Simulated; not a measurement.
C₂H₇FSi, SMILES CC[SiH2]F, an atomisation energy

Program: an electronic-structure code through its Python package.

At the Python prompt:
```pycon
>>> from collections import Counter
>>> import dft as az
>>> def total_energy(molecule, charge=0, unpaired=0):
...     calc = (
...         molecule.calculation()
...         .basis(gaussian="pcseg-2")
...         .correlation("mp2")
...     )
...     if charge:
...         calc = calc.charge(charge)
...     if unpaired:
...         calc = calc.spin("collinear", total=unpaired)
...     return calc.run().report["free_energy_ev"]
...
>>> geometry_ang = [
...     ("C", (-0.677, 1.1522, 0.2664)),
...     ("C", (-0.1862, -0.1761, 0.6372)),
...     ("Si", (0.7949, -1.0349, -0.6851)),
...     ("F", (-0.0264, -1.2384, -1.9656)),
...     ("H", (-1.3847, 1.1286, -0.6345)),
...     ("H", (-1.3013, 1.6361, 1.083)),
...     ("H", (0.111, 1.8979, 0.02)),
...     ("H", (0.471, -0.0485, 1.5323)),
...     ("H", (-1.0211, -0.8018, 0.9533)),
...     ("H", (2.0067, -0.2119, -1.0256)),
...     ("H", (1.2785, -2.3602, -0.1609)),
... ]
>>> system = az.Crystal.molecule()
>>> for symbol, xyz in geometry_ang:
...     system = system.atom(symbol, xyz)
...
>>> # Hund ground states
>>> unpaired = {"C": 2, "Si": 2, "F": 1, "H": 1}
>>> counts = Counter(site.symbol for site in system.cartesian_sites)
>>> atom_energy = {s: total_energy(az.Crystal.molecule().atom(s, (0, 0, 0)), 0, unpaired[s]) for s in counts}
>>> whole = total_energy(system, 0, 0)
>>> for s, e in atom_energy.items():
...     print(f"{s:2s} x{counts[s]}  {e:14.5f} eV")
...
C  x2     -1027.32339 eV
Si x1     -7861.30528 eV
F  x1     -2710.18976 eV
H  x7       -13.60238 eV
>>> print(f"C2H7FSi: {whole:.5f} eV")
C2H7FSi: -12763.22464 eV
>>> split = sum(counts[s] * e for s, e in atom_energy.items()) - whole
>>> print(f"atomisation energy (no zero-point term): {split:.3f} eV, {split / sum(counts.values()):.3f} eV an atom")
atomisation energy (no zero-point term): 41.866 eV, 3.806 eV an atom
```

41.866 eV from the electronic energies, without the zero-point term.

Notes:
- Total energies depend on the basis set; only differences at equal settings carry meaning.
- The geometry is a force-field or estimated start, not a minimum of this method, and the basis set is short of its limit. All parts are taken at fixed geometry, without zero-point energy.
- Wall time of the script: 6.3 s on 1 thread of Arm Neoverse V2, with other jobs on the host, peak memory 0.5 GiB.
